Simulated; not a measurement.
# InAs (wurtzite): the structure under pressure, part 3 of 3

The task, for InAs (wurtzite): follow the structure under pressure.

unnamed code; DFT HSE06, scalar-relativistic, plane waves, PAW. The steps go on from the part before.

## (4) Cell and atoms relaxed at 8 GPa

It takes the final geometry of step 3.

The input, input.yaml:

```yaml
crystal:
  lattice:
    - [4.2257239457, 0.0, 0.0]
    - [-2.1128619728, 3.6595842863, 0.0]
    - [0.0, 0.0, 6.9380124056]
  atoms:
    - { symbol: In, position: [0.3333333333, 0.6666666667, 0.0003356919] }
    - { symbol: In, position: [0.6666666667, 0.3333333333, 0.5003356919] }
    - { symbol: As, position: [0.3333333333, 0.6666666667, 0.3746643081] }
    - { symbol: As, position: [0.6666666667, 0.3333333333, 0.8746643081] }
scf:
  occupations: { method: gaussian, width: 0.02 }
output:
  forces: true
  stress: true
  eigenvalues: true
hamiltonian:
  xc: hse06
basis:
  ecutwfc: 500
kpoints:
  mp_grid: { grid: [6, 6, 4] }
relax:
  f_tol: 0.002
  max_steps: 60
  cell: { stress_tol: 0.02, p_target: 8 }
```

Run with:

```console
$ dft run input.yaml --threads 8 --pin off --max-ram 16384MiB --backend cpu --events-out ev --progress --plain --runs-dir out
```

Log:

```text
Warning: RAYON_NUM_THREADS=8 ignored (pool sized by the plan → 8); use --threads N
Engine: dft, aarch64-unknown-linux-gnu
Pseudopotentials: kind: paw
Pseudopotential: In, paw, valence charge 13, recommended cutoff 420 eV (normal), In.paw
Pseudopotential: As, paw, valence charge 15, recommended cutoff 420 eV (normal), As.paw
Functional definition: HSE06
  parameter a = 0.25
  parameter omega = 0.11/bohr
  exchange = pbe_x - a*pbe_x_sr(omega) + a*exact_x_sr(omega)
  correlation = pbe_c
Crystal: 4 atoms, lattice volume = 107.292 Å³
Basis set: ecut = 500 eV, 2743 PW (Γ), exchange–correlation on 64×64×108 points (8 copies of the dense FFT grid, shifted against one another)
Bands: 34, of which v1, the nominal top of the filled ones, is band 28 counted from 1 (27 counted from 0)
Symmetry: 12 space group operations
Space group: P63mc (ITA 186), of the structure as read, at distance tolerance 4.8e-5 Å
k-points: 21 of 144 (time reversal used)
Non-local potential: In, projectors of the file, l = 0: 2, l = 1: 2, l = 2: 2, l = 3: 2
Non-local potential: As, projectors of the file, l = 0: 2, l = 1: 2, l = 2: 3, l = 3: 1
PAW form: soft (Blöchl's): semilocal exchange-correlation on the pseudo side does not see the compensation charge
PAW frozen core: In, regenerated for the run's functional, and the local potential with it (the file was generated under x = pbe(κ = 0.804, μ = 0.2195149727645171), c = pbe(β = 0.06672455060314922))
PAW frozen core: As, regenerated for the run's functional, and the local potential with it (the file was generated under x = pbe(κ = 0.804, μ = 0.2195149727645171), c = pbe(β = 0.06672455060314922))
PAW one-centre angular grid: In, 590 points (default); XC on 64 Gauss nodes
PAW one-centre angular grid: As, 590 points (default); XC on 64 Gauss nodes
Initial density: superposition of atomic densities (neutral atoms: chi_scale 0, normalization atom), corrected by the library's trained network
Initial wavefunctions: pseudopotential atomic-orbital guess
Functional: x = pbe(κ = 0.804, μ = 0.2195149727645171), c = pbe(β = 0.06672455060314922), warm-up for x = pbe(κ = 0.804, μ = 0.2195149727645171) + 0.25 (exact − pbe) at short range (hse, ω = 0.20786987370883472 Å⁻¹), c = pbe(β = 0.06672455060314922); HSE06 as pw.x's `hse` composes it (authors' and Libxc's form: `xc: wpbeh`)
SCF iter   1: F=—  HF=-20908.704156 eV  |F-HF|=—  |Δ(HF+E_count)|=         —  Δρ=2.15e-3  dr2=1.05e-2  ethr=1.77e-3  ⟨swp⟩=9.7  Hψ=3100  notcnv=0
preconditioner: auto → none  [insulator: Δε(μ)=0.744 eV  Ē_g=14.162 eV  σ=0.020 eV  W_gap=0.62  n_scr=22 (ndim 8)  ℏωp=21.5 eV  f_vac=0.088  D(μ)=1.07/eV (n_scr^D=2)]
iter 2 solved again at ethr=1.01e-6 eV; its pass at ethr=1.88e-5 eV (dr2=5.66e-4 eV) is discarded
SCF iter   2: F=—  HF=-20908.701391 eV  |F-HF|=—  |Δ(HF+E_count)|=   2.76e-3  Δρ=5.80e-4  dr2=5.88e-4  ethr=1.01e-6  ⟨swp⟩=3.3  Hψ=3740  notcnv=0  defer=1
SCF iter   3: F=—  HF=-20908.701185 eV  |F-HF|=—  |Δ(HF+E_count)|=   2.06e-4  Δρ=2.14e-4  dr2=5.65e-5  ethr=1.01e-6  ⟨swp⟩=4.0  Hψ=1972  notcnv=0
SCF iter   4: F=—  HF=-20908.701233 eV  |F-HF|=—  |Δ(HF+E_count)|=   4.87e-5  Δρ=4.79e-5  dr2=2.23e-6  ethr=1.01e-7  ⟨swp⟩=3.0  Hψ=1518  notcnv=0
SCF iter   5: F=—  HF=-20908.701238 eV  |F-HF|=—  |Δ(HF+E_count)|=   4.46e-6  Δρ=1.25e-5  dr2=1.31e-7  ethr=3.98e-9  ⟨swp⟩=4.2  Hψ=1971  notcnv=0
SCF iter   6: F=—  HF=-20908.701238 eV  |F-HF|=—  |Δ(HF+E_count)|=   1.69e-7  Δρ=3.94e-6  dr2=1.09e-8  ethr=2.35e-10  ⟨swp⟩=4.5  Hψ=2129  notcnv=0
SCF iter   7: F=—  HF=-20908.701238 eV  |F-HF|=—  |Δ(HF+E_count)|=   2.27e-8  Δρ=5.20e-7  dr2=2.96e-10  ethr=1.95e-11  ⟨swp⟩=4.0  Hψ=1754  notcnv=0
SCF iter   8: F=—  HF=-20908.701238 eV  |F-HF|=—  |Δ(HF+E_count)|=  4.18e-10  Δρ=1.42e-7  dr2=1.00e-11  ethr=1.00e-12  ⟨swp⟩=4.0  Hψ=1755  notcnv=0
SCF iter   9: F=-20908.701238 eV  HF=-20908.701238 eV  |F-HF|=0.00e0  |Δ(HF+E_count)|=  3.27e-11  Δρ=2.75e-8  dr2=6.89e-13  ethr=1.00e-12  ⟨swp⟩=2.0  Hψ=1303  notcnv=0
SCF 1 converged in 9 iterations: F = -20908.701238 eV  dr2 = 6.89e-13
Initial density: handed on by an earlier stage of this run
Initial wavefunctions: those handed on with the density
Functional: x = pbe(κ = 0.804, μ = 0.2195149727645171) + 0.25 (exact − pbe) at short range (hse, ω = 0.20786987370883472 Å⁻¹), c = pbe(β = 0.06672455060314922); HSE06 as pw.x's `hse` composes it (authors' and Libxc's form: `xc: wpbeh`)
Exchange kernel: α = 0.2500, screened, ω = 0.2079 Å⁻¹, Wigner–Seitz truncation, v(0) = 1046.8625 eV·Å³, q-mesh 6×6×4, nearest image of the exchange supercell L = 25.35 Å, pair-density grid 24×24×36, without the augmentation charges, whose exchange is taken in its separable form by FFT convolution over the k-point mesh (sized by the pseudopotential files, 27×27×54 at the most), smooth part of the exact exchange by density-matrix convolution
Frozen-core exchange: fock
iter 1 solved again at ethr=2.98e-5 eV; its pass at ethr=1.00e-1 eV (dr2=1.67e-2 eV) is discarded
SCF iter   1: F=—  HF=-20919.220308 eV  |F-HF|=—  |Δ(HF+E_count)|=         —  Δρ=6.13e-3  dr2=2.13e-2  ethr=2.98e-5  ⟨swp⟩=5.1  Hψ=4382  notcnv=0
preconditioner: auto → none  [insulator: Δε(μ)=0.670 eV  Ē_g=16.094 eV  σ=0.020 eV  W_gap=1.00  n_scr=22 (ndim 8)  ℏωp=21.5 eV  f_vac=0.082  D(μ)=0.00/eV (n_scr^D=0)]
SCF iter   2: F=—  HF=-20919.219206 eV  |F-HF|=—  |Δ(HF+E_count)|=   1.10e-3  Δρ=3.00e-3  dr2=4.03e-3  ethr=2.98e-5  ⟨swp⟩=4.4  Hψ=2075  notcnv=0  defer=1
SCF iter   3: F=—  HF=-20919.219533 eV  |F-HF|=—  |Δ(HF+E_count)|=   3.27e-4  Δρ=7.78e-4  dr2=3.03e-4  ethr=7.10e-6  ⟨swp⟩=3.6  Hψ=1887  notcnv=0  defer=3
SCF iter   4: F=—  HF=-20919.219503 eV  |F-HF|=—  |Δ(HF+E_count)|=   3.05e-5  Δρ=2.92e-4  dr2=5.29e-5  ethr=5.40e-7  ⟨swp⟩=4.0  Hψ=1961  notcnv=0
SCF iter   5: F=-20919.219472 eV  HF=-20919.219475 eV  |F-HF|=3.01e-6  |Δ(HF+E_count)|=   2.76e-5  Δρ=3.58e-5  dr2=1.64e-6  ethr=9.40e-8  ⟨swp⟩=3.1  Hψ=1729  notcnv=0  defer=2
SCF 2 stopped early in 5 iterations: F = -20919.219472 eV  dr2 = 1.64e-6
  Residual-converged pass: ⟨swp⟩=4.3  Hψ=2068  notcnv=0  max |occ|·‖R‖ = 6.4e-6 eV (tolerance 6.7e-6 eV)  dr2=1.47e-6  dr2_onsite=1.88e-6  max |Δocc| = 1.1e-161
hybrid outer 1: dexx = +1.744e-2 eV, tail = 8.99e-5 eV
Exchange kernel: α = 0.2500, screened, ω = 0.2079 Å⁻¹, Wigner–Seitz truncation, v(0) = 1046.8625 eV·Å³, q-mesh 6×6×4, nearest image of the exchange supercell L = 25.35 Å, pair-density grid 24×24×36, without the augmentation charges, whose exchange is taken in its separable form by FFT convolution over the k-point mesh (sized by the pseudopotential files, 27×27×54 at the most), smooth part of the exact exchange by density-matrix convolution
Frozen-core exchange: fock
SCF iter   1: F=—  HF=-20919.219700 eV  |F-HF|=—  |Δ(HF+E_count)|=         —  Δρ=6.34e-5  dr2=2.28e-6  ethr=8.02e-7  ⟨swp⟩=4.8  Hψ=1593  notcnv=0
preconditioner: auto → none  [insulator: Δε(μ)=0.762 eV  Ē_g=16.072 eV  σ=0.020 eV  W_gap=1.00  n_scr=22 (ndim 8)  ℏωp=21.5 eV  f_vac=0.082  D(μ)=0.00/eV (n_scr^D=0)]
SCF iter   2: F=—  HF=-20919.219702 eV  |F-HF|=—  |Δ(HF+E_count)|=   1.99e-6  Δρ=3.31e-5  dr2=8.19e-7  ethr=3.84e-9  ⟨swp⟩=4.4  Hψ=2425  notcnv=0
SCF iter   3: F=—  HF=-20919.219702 eV  |F-HF|=—  |Δ(HF+E_count)|=   8.70e-8  Δρ=7.81e-6  dr2=1.72e-7  ethr=1.44e-9  ⟨swp⟩=3.0  Hψ=1461  notcnv=0
SCF iter   4: F=—  HF=-20919.219702 eV  |F-HF|=—  |Δ(HF+E_count)|=   7.07e-8  Δρ=2.72e-6  dr2=1.62e-8  ethr=2.70e-10  ⟨swp⟩=3.1  Hψ=1394  notcnv=0
SCF iter   5: F=—  HF=-20919.219702 eV  |F-HF|=—  |Δ(HF+E_count)|=   2.37e-9  Δρ=1.48e-6  dr2=3.62e-9  ethr=2.76e-11  ⟨swp⟩=4.0  Hψ=1931  notcnv=0
SCF iter   6: F=-20919.219702 eV  HF=-20919.219702 eV  |F-HF|=1.60e-10  |Δ(HF+E_count)|=   1.56e-9  Δρ=3.84e-7  dr2=2.33e-10  ethr=6.10e-12  ⟨swp⟩=3.0  Hψ=1435  notcnv=0
SCF 3 stopped early in 6 iterations: F = -20919.219702 eV  dr2 = 2.33e-10
  Residual-converged pass: ⟨swp⟩=3.1  Hψ=1876  notcnv=0  max |occ|·‖R‖ = 4.6e-7 eV (tolerance 4.7e-7 eV)  dr2=2.05e-10  dr2_onsite=1.10e-11  max |Δocc| = 3.1e-165
hybrid outer 2: dexx = +1.050e-6 eV, tail = 2.80e-8 eV, Δε = 4.28e-3 eV (about 1.31e-4 eV left of the loop's levels), ΔF = 9.71e-4 eV/Å (tail 4.15e-4)
Exchange kernel: α = 0.2500, screened, ω = 0.2079 Å⁻¹, Wigner–Seitz truncation, v(0) = 1046.8625 eV·Å³, q-mesh 6×6×4, nearest image of the exchange supercell L = 25.35 Å, pair-density grid 24×24×36, without the augmentation charges, whose exchange is taken in its separable form by FFT convolution over the k-point mesh (sized by the pseudopotential files, 27×27×54 at the most), smooth part of the exact exchange by density-matrix convolution
Frozen-core exchange: fock
SCF iter   1: F=—  HF=-20919.219702 eV  |F-HF|=—  |Δ(HF+E_count)|=         —  Δρ=9.76e-7  dr2=6.83e-10  ethr=2.50e-10  ⟨swp⟩=8.5  Hψ=1970  notcnv=0
preconditioner: auto → none  [insulator: Δε(μ)=0.763 eV  Ē_g=16.073 eV  σ=0.020 eV  W_gap=1.00  n_scr=22 (ndim 8)  ℏωp=21.5 eV  f_vac=0.082  D(μ)=0.00/eV (n_scr^D=0)]
SCF iter   2: F=—  HF=-20919.219702 eV  |F-HF|=—  |Δ(HF+E_count)|=  4.98e-10  Δρ=4.10e-7  dr2=1.08e-10  ethr=1.15e-12  ⟨swp⟩=4.6  Hψ=2444  notcnv=0
SCF iter   3: F=—  HF=-20919.219702 eV  |F-HF|=—  |Δ(HF+E_count)|=  2.18e-11  Δρ=1.36e-7  dr2=7.43e-12  ethr=1.00e-12  ⟨swp⟩=2.0  Hψ=1302  notcnv=0
SCF iter   4: F=-20919.219702 eV  HF=-20919.219702 eV  |F-HF|=7.28e-12  |Δ(HF+E_count)|=  3.64e-12  Δρ=4.89e-8  dr2=1.10e-12  ethr=1.00e-12  ⟨swp⟩=2.0  Hψ=1302  notcnv=0
SCF 4 converged in 4 iterations: F = -20919.219702 eV  dr2 = 1.10e-12
  Residual-converged pass: ⟨swp⟩=4.6  Hψ=2290  notcnv=0  max |occ|·‖R‖ = 1.0e-8 eV (tolerance 1.0e-8 eV)  dr2=8.29e-13  dr2_onsite=2.26e-13  max |Δocc| = 2.3e-167
hybrid outer 3: dexx = +3.728e-10 eV, tail = 6.67e-12 eV, Δε = 3.87e-5 eV (about 1.13e-6 eV left of the loop's levels), ΔF = 1.30e-5 eV/Å (tail 5.00e-6)
relax step   1: F+E_penalty+E_count = -20919.21970202 eV  Δ(F+E_penalty+E_count) = +0.000e0 eV  max|allowed force component| = 1.223e-3 eV/Å  Δτ_max = 0.0000 Å  P = +3.997 GPa  Ω = 107.292 Å³  (24 SCF iters, accepted)
[... 49 lines left out ...]
relax step   2: F+E_penalty+E_count = -20918.76941078 eV  Δ(F+E_penalty+E_count) = +4.503e-1 eV  max|allowed force component| = 7.714e-3 eV/Å  Δτ_max = 0.0011 Å  P = +12.274 GPa  Ω = 98.053 Å³  energy of the carried Pulay correction = +6.849e-4 eV  (21 SCF iters, accepted)
[... 48 lines left out ...]
relax step   3: F+E_penalty+E_count = -20919.05109997 eV  Δ(F+E_penalty+E_count) = -2.817e-1 eV  max|allowed force component| = 2.322e-4 eV/Å  Δτ_max = 0.0006 Å  P = +7.714 GPa  Ω = 102.613 Å³  energy of the carried Pulay correction = +3.394e-4 eV  (20 SCF iters, accepted)
[... 35 lines left out ...]
relax step   4: F+E_penalty+E_count = -20919.03547795 eV  Δ(F+E_penalty+E_count) = +1.562e-2 eV  max|allowed force component| = 7.484e-4 eV/Å  Δτ_max = 0.0003 Å  P = +8.001 GPa  Ω = 102.294 Å³  energy of the carried Pulay correction = +3.631e-4 eV  (15 SCF iters, accepted)
[... 22 lines left out ...]
relax step   5: F+E_penalty+E_count = -20919.03515345 eV  Δ(F+E_penalty+E_count) = +3.245e-4 eV  max|allowed force component| = 7.412e-4 eV/Å  Δτ_max = 0.0000 Å  P = +7.999 GPa  Ω = 102.294 Å³  stress off target by 1.86e-3 GPa  SCF on the basis re-selected at this cell (its energy is not comparable with the rows above)  (7 SCF iters)
basis re-selected at this cell: Δ(F+E_penalty+E_count) = +3.245e-4 eV, ΔP = -0.002 GPa vs the last step (what re-selecting the basis moved, of the pressure what is left beyond the Pulay correction that the steps carried, after the strain that the cell walked since its last selection, with what the two solves' SCF thresholds leave and, on support functions, any second-order correction that the steps lacked; it is no measure of the basis error at this ecutwfc). The dense FFT grid was sized anew with the basis: this SCF ran on 32×32×50 points, the steps before it on 32×32×54, so part of this shift can come from that change (see relax.cell in the input reference). This SCF's stress stands 1.86e-3 GPa from its target on what of the cell is left free (relax.cell.stress_tol is 2.00e-2 GPa) and its largest allowed force component is 7.41e-4 eV/Å (relax.f_tol is 2.00e-3 eV/Å): within both
hybrid SCF converged: 2 outer / 7 inner (+0 warm-up), last move |dexx| = 2.56e-11 eV, tail = 1.42e-11 eV
Stability not checked: this state was not tested for a lower state beside it, because the functional holds exact exchange (a hybrid, or Hartree-Fock), whose exchange loop this test does not read (fock_operator; see scf.lower_state_search)
Free energy (F): -20919.035153 eV
Frozen-core exchange: fock
Harris-Foulkes:  -20919.035153 eV  (|F-HF|=0.00e0)
Internal energy: -20919.035153 eV  (E = F + TS)
E sigma→0 (E₀):  -20919.035153 eV
Fermi energy:    9.125011 eV
--- Per-component energies (eV) ---
  E_band       = -705.129515
  E_kinetic    = 698.232880
  E_local      = -6357.976064  (includes V_loc(G=0)·N_el)
  E_nonlocal   = -606.945045
  E_hartree    = 3103.495715
  E_xc         = -471.418085
  E_vxc        = -288.268149  (∫ρ·V_xc dr)
  E_exx        = -187.743941  (= α·E_x^exact, valence–valence)
  E_paw        = -11924.462891  (= ΣΔE_a)
  E_vpaw       = 18.323331  (= ΣTr[D̂ρ^β])
  E_aug_tail   = 0.000005  (compensation charges beyond the density's cutoff)
  E_ewald      = -5171.719696
  E_core_change = -0.498030  (= ΣΔE_core)
  E_smearing   = -0.000000  (= −TS)
  E_closure    = -0.000000  (closes the sum)
  Σ components = -20919.035153   (vs F -20919.035153, Δ=-3.64e-12)
--- Forces (eV/Å), atoms counted from 1 ---
  atom   1  In    -0.00000000     0.00000000     0.00074160
  atom   2  In     0.00000000    -0.00000000     0.00074160
  atom   3  As     0.00000000     0.00000000    -0.00074070
  atom   4  As     0.00000000    -0.00000000    -0.00074070
  max |Σ_I F_I| component: 1.80e-6 eV/Å
--- Stress (GPa, compression-positive) ---
        7.998137       0.000000       0.000000
        0.000000       7.998137      -0.000000
        0.000000      -0.000000       7.999659
  P = ⅓ Tr σ = 7.9986 GPa (79.986 kbar)
--- Band table (eV; the first three rows and the last of 21) ---
  k-point 0: bands = ["-29.9673", "-29.9672", "-29.9632", "-29.9632", "-29.9632", "-29.9632", "-29.9526", "-29.9526", "-29.9522", "-29.9522", "-7.9543", "-7.8007", "-7.7930", "-7.7930", "-7.7651", "-7.7651", "-7.6415", "-7.6415", "-7.6130", "-7.6130", "-5.0692", "-3.1807", "1.7939", "7.3108", "7.3108", "8.4511", "8.6025", "8.6025", "9.6472", "10.1808", "13.1161", "13.1161", "13.4770", "14.9212"]
[... 3 lines left out ...]
--- Relaxed structure (4 steps of the walk, 4 accepted, 1 SCFs on fresh bases) ---
  F+E_penalty+E_count = -20919.03515345 eV   max|allowed force component| = 7.412e-4 eV/Å   (the final SCF, on the basis selected at the relaxed cell)
  cell:  # Å, volume = 102.2937 Å³
    - [4.157412645489356, -2.840070994500675e-11, -8.721067538218556e-18]
    - [-2.0787063227200817, 3.600424965022651, 4.433862576755778e-18]
    - [-1.4318700309864906e-17, 1.3902021040965618e-19, 6.833950027215908]
  atoms:
    - { symbol: In, position: [0.3333333333333333, 0.6666666666666666, 0.0005338830067765109] }
    - { symbol: In, position: [0.6666666666666667, 0.3333333333333333, 0.5005338830067765] }
    - { symbol: As, position: [0.33333333333333326, 0.6666666666666666, 0.3744661169932235] }
    - { symbol: As, position: [0.6666666666666667, 0.3333333333333333, 0.8744661169932235] }
```

It took 3 min on 8 threads of Arm Neoverse V1, shared host; peak memory 4.3 GiB.

Step by step:

| step | energy from step 1 (eV/cell) | largest force component (eV/Å) | pressure (GPa) | volume (Å³) |
| --- | --- | --- | --- | --- |
| 1 | 0.0000 | 0.0012 | 4.00 | 107.29 |
| 2 | 0.4503 | 0.0077 | 12.27 | 98.05 |
| 3 | 0.1686 | 0.0002 | 7.71 | 102.61 |
| 4 | 0.1842 | 0.0007 | 8.00 | 102.29 |
| 5 | 0.1845 | 0.0007 | 8.00 | 102.29 |

Step 1 is the start. Step 5 repeats the geometry before it on a plane-wave basis chosen anew for that cell, so its energy need not be comparable with the rows above.

«Before» is this run's own start.

|  | before | after | change |
| --- | --- | --- | --- |
| a (Å) | 4.226 | 4.157 | -1.6 % |
| b (Å) | 4.226 | 4.157 | -1.6 % |
| c (Å) | 6.938 | 6.834 | -1.5 % |
| volume (Å³/atom) | 26.82 | 25.57 | -4.7 % |
| shortest distance (Å) | 2.591 | 2.550 | -1.6 % |
| space group (0.01 Å) | P6_3mc | P6_3mc | same |

The run keeps the 12 symmetry operations of the start, so it could not have lowered the symmetry.

## (5) Results

This closing draws on all 3 parts.

| step | volume (Å³/atom) | pressure (GPa) | energy above the lowest (meV/atom) | gap on the mesh (eV) | time |
| --- | --- | --- | --- | --- | --- |
| 2 | 28.48 | 0.0 | 0.0 | 0.40 | 3 min |
| 3 | 26.82 | 4.0 | 19.6 | 0.76 | 3.7 min |
| 4 | 25.57 | 8.0 | 65.7 | 1.04 | 3 min |

| quantity | value |
| --- | --- |
| relaxed cell, step 2 | a = 4.312 Å, b = 4.312 Å, c = 7.074 Å, α = 90.00°, β = 90.00°, γ = 120.00° |

**Reading.** From 0 to 8 GPa the volume falls by 10.2 %, and the gap on the mesh goes from 0.40 eV to 1.04 eV. The space group stays P6_3mc, which the runs' symmetry holds.
